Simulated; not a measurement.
# CuF2: the cost of one run

Computed, not measured: unnamed code, DFT, r2SCAN, no spin polarisation, plane waves, PAW.

**1. Geometry**

Symmetry: P4_2/mnm, No. 136, tetragonal system. Conventional cell: a = 4.795 Å, b = 4.795 Å, c = 3.257 Å, α = 90.00°, β = 90.00°, γ = 90.00°. Cu (site symmetry mmm) has 6 F at 2.07 to 2.10 Å as nearest neighbours. Around F (site symmetry m2m) lie 3 Cu at 2.07 to 2.10 Å.

Structure file:

```cif
data_structure
_symmetry_space_group_name_H-M 'P 1'
_symmetry_Int_Tables_number 1
_cell_length_a 4.7949
_cell_length_b 4.7949
_cell_length_c 3.2571
_cell_angle_alpha 90.000
_cell_angle_beta 90.000
_cell_angle_gamma 90.000
_cell_volume 74.88
loop_
_atom_site_label
_atom_site_type_symbol
_atom_site_fract_x
_atom_site_fract_y
_atom_site_fract_z
_atom_site_occupancy
Cu1 Cu 0.00000 0.00000 0.00000 1
Cu2 Cu 0.50000 0.50000 0.50000 1
F1 F 0.30530 0.30530 0.00000 1
F2 F 0.19470 0.80530 0.50000 1
F3 F 0.69470 0.69470 0.00000 1
F4 F 0.80530 0.19470 0.50000 1
```

It starts from an earlier solution of the starting cell (checkpoint.read).

**2. The relaxation**

input.yaml reads:

```yaml
crystal:
  lattice:
    - [4.79486884, 0.0, 0.0]
    - [0.0, 4.79486884, 0.0]
    - [0.0, 0.0, 3.25708301]
  atoms:
    - { symbol: Cu, position: [0.0, 0.0, 0.0] }
    - { symbol: Cu, position: [0.5, 0.5, 0.5] }
    - { symbol: F, position: [0.3053, 0.3053, 0.0] }
    - { symbol: F, position: [0.1947, 0.8053, 0.5] }
    - { symbol: F, position: [0.6947, 0.6947, 0.0] }
    - { symbol: F, position: [0.8053, 0.1947, 0.5] }
  symmetry: { tolerance: 0.0003 }
kpoints:
  mp_grid: { grid: [6, 6, 9], shift: [0, 0, 0] }
magnetization:
  spin_polarized: false
scf:
  occupations: { method: fermi_dirac }
  lower_state_search: "off"
hamiltonian:
  pseudopotentials: { kind: paw }
  xc: r2scan
basis:
  ecutwfc: 500
  fft_grid_basis: typed
relax:
  max_steps: 60
  f_tol: 0.03
output:
  forces: true
  stress: true
  eigenvalues: true
  bader: true
  populations: true
  elf: true
  write_potential: true
  volumetric_format: npy
  dos:
    e_range: [-12, 8]
    de: 0.05
    projected: { site_lists: { Cu: [Cu], F: [F] } }
  write_density: true
checkpoint:
  read: saved_state
```

Run with:

```bash
$ dft run input.yaml --threads 2 --pin off --max-ram 3584MiB --backend cpu --events-out ev --progress --plain --runs-dir out
```

Q: Estimate wall time and peak memory on 2 threads of Arm Neoverse V1, shared host.

About 84 s, with a peak of 0.65 GiB.
